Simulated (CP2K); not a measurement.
# AgBr (silver bromide), step by step

Aim: a single-point energy (MP2/ccGRB-D), then a single-point energy, then the energy of AgBr (silver bromide). The setting varied is the SCF convergence threshold. 

The results are computed with CP2K 2026.2.

3 further runs of the same task are left out: 3 set aside as unsound or not needed.

## 1. The system as given

AgBr has 2 atoms, charge 0, and is taken as a singlet. As SMILES, `[Br][Ag]`. The shape is that of a PBE0-D4/def2-TZVP optimisation.

Bond lengths: Br1–Ag2 2.409 Å.

## 2. The energy at MP2/ccGRB-D (core potential) (run 4)

Input file qs.inp:

```
&global
  project qs
  run_type ENERGY
  print_level MEDIUM
&end
&force_eval
  method QS
  &dft
    basis_set_file_name BASIS_ccGRB_UZH
    potential_file_name POTENTIAL_UZH
    &qs
      method GPW
      eps_default 1.0E-10
    &end
    &mgrid
      cutoff 400
      rel_cutoff 50
      ngrids 4
    &end
    &poisson
      periodic NONE
      poisson_solver MULTIPOLE
    &end
    &scf
      scf_guess ATOMIC
      eps_scf 1.0E-05
      max_scf 30
      &ot
        minimizer DIIS
        preconditioner FULL_ALL
      &end
      &outer_scf
        eps_scf 1.0E-05
        max_scf 5
      &end
    &end
    &xc
      &xc_functional NONE
      &end
      &hf
        fraction 1
        &screening
          eps_schwarz 1.0E-09
        &end
        &memory
          max_memory 1750
        &end
      &end
      &wf_correlation
        &mp2
          method DIRECT_CANONICAL
        &end
        memory 1500
      &end
    &end
    &print
      &moments
        periodic F
        reference COM
        max_moment 1
      &end
      &mo_cubes
        nlumo 3
        nhomo -1
        write_cube F
      &end
      &hirshfeld OFF
      &end
    &end
  &end
  &subsys
    &cell
      abc 9.1 7.7 8
      periodic NONE
    &end
    &coord
      Br     1.040000    -0.393400     0.519100
      Ag    -1.010500     0.333200    -0.515000
    &end
    &topology
      &center_coordinates
      &end
    &end
    &kind Br
      basis_set ccGRB-D-q7
      potential GTH-PBE0-q7
    &end
    &kind Ag
      basis_set ccGRB-D-q11
      potential GTH-PBE0-q11
    &end
  &end
&end
```

Command:

```console
$ OMP_NUM_THREADS=2 cp2k.psmp -i qs.inp > qs.out 2>&1
```

Log:

```text
CP2K| version string:                                       CP2K version 2026.2
[...]
 GLOBAL| Method name                                                        CP2K
[...]
 GLOBAL| Run type                                                         ENERGY
[...]
 DFT| Spin restricted Kohn-Sham (RKS) calculation                            RKS
 DFT| Multiplicity                                                             1
[...]
 DFT| Charge                                                                   0
[...]
 QS| Method:                                                                 GPW
[...]
 QS| Density cutoff [a.u.]:                                                200.0
[...]
 QS| Relative density cutoff [a.u.]:                                        25.0
[...]
                             - Atoms:                                          2
[...]
                             - Spherical basis functions:                     35
[...]
 Number of electrons:                                                         18
[...]
     1 OT DIIS     0.15E+00    1.0     0.08113546       -48.8406637688 -4.88E+01
[...]
    21 OT DIIS     0.15E+00    0.2     0.00000621       -49.4362155266 -1.09E-08
  *** SCF run converged in    21 steps ***
[...]
  Overlap energy of the core charge distribution:               0.00000002340599
  Self energy of the core charge distribution:                -88.09259990698540
  Core Hamiltonian energy:                                     26.44559812500280
  Hartree energy:                                              18.86864574266444
  Exchange-correlation energy:                                  0.00000000000000
  Hartree-Fock Exchange energy:                                -6.65785951070159
  Total energy:                                               -49.43621552661376
[...]
                     Mulliken Population Analysis
 #  Atom  Element  Kind  Atomic population                           Net charge
       1     Br       1          7.461873                             -0.461873
       2     Ag       2         10.538127                              0.461873
 # Total charge                             18.000000                  0.000000
[...]
  Dipole moment [Debye]
    X= -0.5376523E+01 Y=  0.1939848E+01 Z= -0.2746788E+01  Total=      6.3415179
[...]
 HOMO - LUMO gap [eV] :    9.163271
[...]
 ENERGY| Total FORCE_EVAL ( QS ) energy [hartree]            -49.685332260225422
[...]
```

Run time: 9 s. Hardware: 2 threads of Intel Xeon Platinum 8488C (Sapphire Rapids), shared host; peak memory 0.69 GiB.

## 3. The energy at MP2/ccGRB-D (core potential) (run 5)

Input file mol.inp:

```
&GLOBAL
    PROJECT mol
    RUN_TYPE ENERGY
    PRINT_LEVEL MEDIUM
&END GLOBAL

&FORCE_EVAL
    METHOD QS
    &DFT
        BASIS_SET_FILE_NAME BASIS_ccGRB_UZH
        POTENTIAL_FILE_NAME POTENTIAL_UZH
        # Quickstep
        &QS
            METHOD GPW
            EPS_DEFAULT 1.0E-10
        &END QS
        # plane-wave cutoff in Ry
        &MGRID
            CUTOFF 400
            REL_CUTOFF 50
            NGRIDS 4
        &END MGRID
        # isolated system
        &POISSON
            PERIODIC NONE
            POISSON_SOLVER MULTIPOLE
        &END POISSON
        &SCF
            SCF_GUESS ATOMIC
            EPS_SCF 1.0E-06
            MAX_SCF 30
            &OT
                MINIMIZER DIIS
                PRECONDITIONER FULL_ALL
            &END OT
            &OUTER_SCF
                EPS_SCF 1.0E-06
                MAX_SCF 5
            &END OUTER_SCF
        &END SCF
        # functional
        &XC
            &XC_FUNCTIONAL NONE
            &END XC_FUNCTIONAL
            &HF
                FRACTION 1
                &SCREENING
                    EPS_SCHWARZ 1.0E-09
                &END SCREENING
                &MEMORY
                    MAX_MEMORY 1750
                &END MEMORY
            &END HF
            # correlation from orbitals
            &WF_CORRELATION
                &MP2
                    METHOD DIRECT_CANONICAL
                &END MP2
                MEMORY 1500
            &END WF_CORRELATION
        &END XC
        &PRINT
            &MOMENTS
                PERIODIC F
                REFERENCE COM
                MAX_MOMENT 1
            &END MOMENTS
            &MO_CUBES
                NLUMO 3
                NHOMO -1
                WRITE_CUBE F
            &END MO_CUBES
            &HIRSHFELD OFF
            &END HIRSHFELD
        &END PRINT
    &END DFT
    # structure
    &SUBSYS
        &CELL
            ABC 9.1 7.7 8
            PERIODIC NONE
        &END CELL
        &COORD
            Br     1.040000    -0.393400     0.519100
            Ag    -1.010500     0.333200    -0.515000
        &END COORD
        &TOPOLOGY
            &CENTER_COORDINATES
            &END CENTER_COORDINATES
        &END TOPOLOGY
        &KIND Br
            BASIS_SET ccGRB-D-q7
            POTENTIAL GTH-PBE0-q7
        &END KIND
        &KIND Ag
            BASIS_SET ccGRB-D-q11
            POTENTIAL GTH-PBE0-q11
        &END KIND
    &END SUBSYS
&END FORCE_EVAL
```

Command:

```console
$ OMP_NUM_THREADS=2 cp2k.psmp -i mol.inp > mol.out 2>&1
```

Log:

```text
CP2K| version string:                                       CP2K version 2026.2
[...]
 GLOBAL| Method name                                                        CP2K
[...]
 GLOBAL| Run type                                                         ENERGY
[...]
 DFT| Spin restricted Kohn-Sham (RKS) calculation                            RKS
 DFT| Multiplicity                                                             1
[...]
 DFT| Charge                                                                   0
[...]
 QS| Method:                                                                 GPW
[...]
 QS| Density cutoff [a.u.]:                                                200.0
[...]
 QS| Relative density cutoff [a.u.]:                                        25.0
[...]
                             - Atoms:                                          2
[...]
                             - Spherical basis functions:                     35
[...]
 Number of electrons:                                                         18
[...]
     1 OT DIIS     0.15E+00    1.0     0.08113546       -48.8406637688 -4.88E+01
[...]
    25 OT DIIS     0.15E+00    0.2     0.00000087       -49.4362155322 -4.40E-10
  *** SCF run converged in    25 steps ***
[...]
  Overlap energy of the core charge distribution:               0.00000002340599
  Self energy of the core charge distribution:                -88.09259990698540
  Core Hamiltonian energy:                                     26.44558277252941
  Hartree energy:                                              18.86865774906270
  Exchange-correlation energy:                                  0.00000000000000
  Hartree-Fock Exchange energy:                                -6.65785617020901
  Total energy:                                               -49.43621553219632
[...]
                     Mulliken Population Analysis
 #  Atom  Element  Kind  Atomic population                           Net charge
       1     Br       1          7.461864                             -0.461864
       2     Ag       2         10.538136                              0.461864
 # Total charge                             18.000000                  0.000000
[...]
  Dipole moment [Debye]
    X= -0.5376392E+01 Y=  0.1939893E+01 Z= -0.2746797E+01  Total=      6.3414246
[...]
 HOMO - LUMO gap [eV] :    9.163337
[...]
 ENERGY| Total FORCE_EVAL ( QS ) energy [hartree]            -49.685332464647608
[...]
```

Wall time 8.7 s (2 threads of Intel Xeon Platinum 8488C (Sapphire Rapids), shared host); peak memory 0.69 GiB.

## 4. A single-point energy at MP2/ccGRB-D (core potential) (run 6)

Input file qs.inp:

```
&GLOBAL
  PROJECT qs
  RUN_TYPE ENERGY
  PRINT_LEVEL MEDIUM
&END GLOBAL

&FORCE_EVAL
  METHOD Quickstep
  &DFT
    BASIS_SET_FILE_NAME BASIS_ccGRB_UZH
    POTENTIAL_FILE_NAME POTENTIAL_UZH
    CHARGE 0
    MULTIPLICITY 1
    # Quickstep
    &QS
      METHOD GPW
      EPS_DEFAULT 1.0E-10
    &END QS
    &MGRID
      CUTOFF 400
      REL_CUTOFF 50
      NGRIDS 4
    &END MGRID
    &POISSON
      PERIODIC NONE
      POISSON_SOLVER MULTIPOLE
    &END POISSON
    # self-consistent field
    &SCF
      SCF_GUESS ATOMIC
      EPS_SCF 1.0E-08
      MAX_SCF 30
      &OT ON
        MINIMIZER DIIS
        PRECONDITIONER FULL_ALL
      &END OT
      &OUTER_SCF
        EPS_SCF 1.0E-08
        MAX_SCF 5
      &END OUTER_SCF
    &END SCF
    # functional
    &XC
      &XC_FUNCTIONAL NONE
      &END XC_FUNCTIONAL
      &HF
        FRACTION 1
        &SCREENING
          EPS_SCHWARZ 1.0E-09
          SCREEN_ON_INITIAL_P F
        &END SCREENING
        &INTERACTION_POTENTIAL
          POTENTIAL_TYPE COULOMB
        &END INTERACTION_POTENTIAL
        &MEMORY
          MAX_MEMORY 1750
        &END MEMORY
      &END HF
      &WF_CORRELATION
        &MP2
          METHOD DIRECT_CANONICAL
        &END MP2
        MEMORY 1500
      &END WF_CORRELATION
    &END XC
    &PRINT
      &MOMENTS
        PERIODIC F
        REFERENCE COM
        MAX_MOMENT 1
      &END MOMENTS
      &MO_CUBES
        NLUMO 3
        NHOMO -1
        WRITE_CUBE F
      &END MO_CUBES
      &HIRSHFELD OFF
      &END HIRSHFELD
    &END PRINT
  &END DFT
  &SUBSYS
    # vacuum box
    &CELL
      ABC [angstrom] 9.1 7.7 8
      PERIODIC NONE
    &END CELL
    &COORD
      Br     1.040000    -0.393400     0.519100
      Ag    -1.010500     0.333200    -0.515000
    &END COORD
    &TOPOLOGY
      &CENTER_COORDINATES
      &END CENTER_COORDINATES
    &END TOPOLOGY
    &KIND Br
      BASIS_SET ccGRB-D-q7
      POTENTIAL GTH-PBE0-q7
    &END KIND
    &KIND Ag
      BASIS_SET ccGRB-D-q11
      POTENTIAL GTH-PBE0-q11
    &END KIND
  &END SUBSYS
&END FORCE_EVAL
```

Command:

```console
$ OMP_NUM_THREADS=2 cp2k.psmp -i qs.inp -o qs.out
```

Log:

```text
CP2K| version string:                                       CP2K version 2026.2
[...]
 GLOBAL| Method name                                                        CP2K
[...]
 GLOBAL| Run type                                                         ENERGY
[...]
 DFT| Spin restricted Kohn-Sham (RKS) calculation                            RKS
 DFT| Multiplicity                                                             1
[...]
 DFT| Charge                                                                   0
[...]
 QS| Method:                                                                 GPW
[...]
 QS| Density cutoff [a.u.]:                                                200.0
[...]
 QS| Relative density cutoff [a.u.]:                                        25.0
[...]
                             - Atoms:                                          2
[...]
                             - Spherical basis functions:                     35
[...]
 Number of electrons:                                                         18
[...]
     1 OT DIIS     0.15E+00    1.0     0.08113546       -48.8406637688 -4.88E+01
[...]
     4 OT DIIS     0.15E+00    0.2     8.8337E-09       -49.4362155323  9.95E-14
  *** SCF run converged in     4 steps ***
[...]
  Overlap energy of the core charge distribution:               0.00000002340599
  Self energy of the core charge distribution:                -88.09259990698540
  Core Hamiltonian energy:                                     26.44558708754619
  Hartree energy:                                              18.86865413305015
  Exchange-correlation energy:                                  0.00000000000000
  Hartree-Fock Exchange energy:                                -6.65785686934922
  Total energy:                                               -49.43621553233230
[...]
                     Mulliken Population Analysis
 #  Atom  Element  Kind  Atomic population                           Net charge
       1     Br       1          7.461864                             -0.461864
       2     Ag       2         10.538136                              0.461864
 # Total charge                             18.000000                  0.000000
[...]
  Dipole moment [Debye]
    X= -0.5376380E+01 Y=  0.1939907E+01 Z= -0.2746813E+01  Total=      6.3414256
[...]
 HOMO - LUMO gap [eV] :    9.163332
[...]
 ENERGY| Total FORCE_EVAL ( QS ) energy [hartree]            -49.685332464478989
[...]
```

Run time: 10 s. Hardware: 2 threads of Intel Xeon Platinum 8488C (Sapphire Rapids), shared host; peak memory 0.69 GiB.

## 5. What came out

```
                                                                   quantity         value
                                           run 4, MP2/ccGRB-D: total energy  -49.68533 Eh
run 4, MP2/ccGRB-D: dipole moment (of the density that the program reports)        6.34 D
                    run 4, MP2/ccGRB-D: HOMO energy (Hartree–Fock orbitals)      -9.64 eV
                    run 4, MP2/ccGRB-D: LUMO energy (Hartree–Fock orbitals)      -0.48 eV
                  run 4, MP2/ccGRB-D: HOMO–LUMO gap (Hartree–Fock orbitals)       9.16 eV
                                     run 4, MP2/ccGRB-D: correlation energy    -249.1 mEh
```
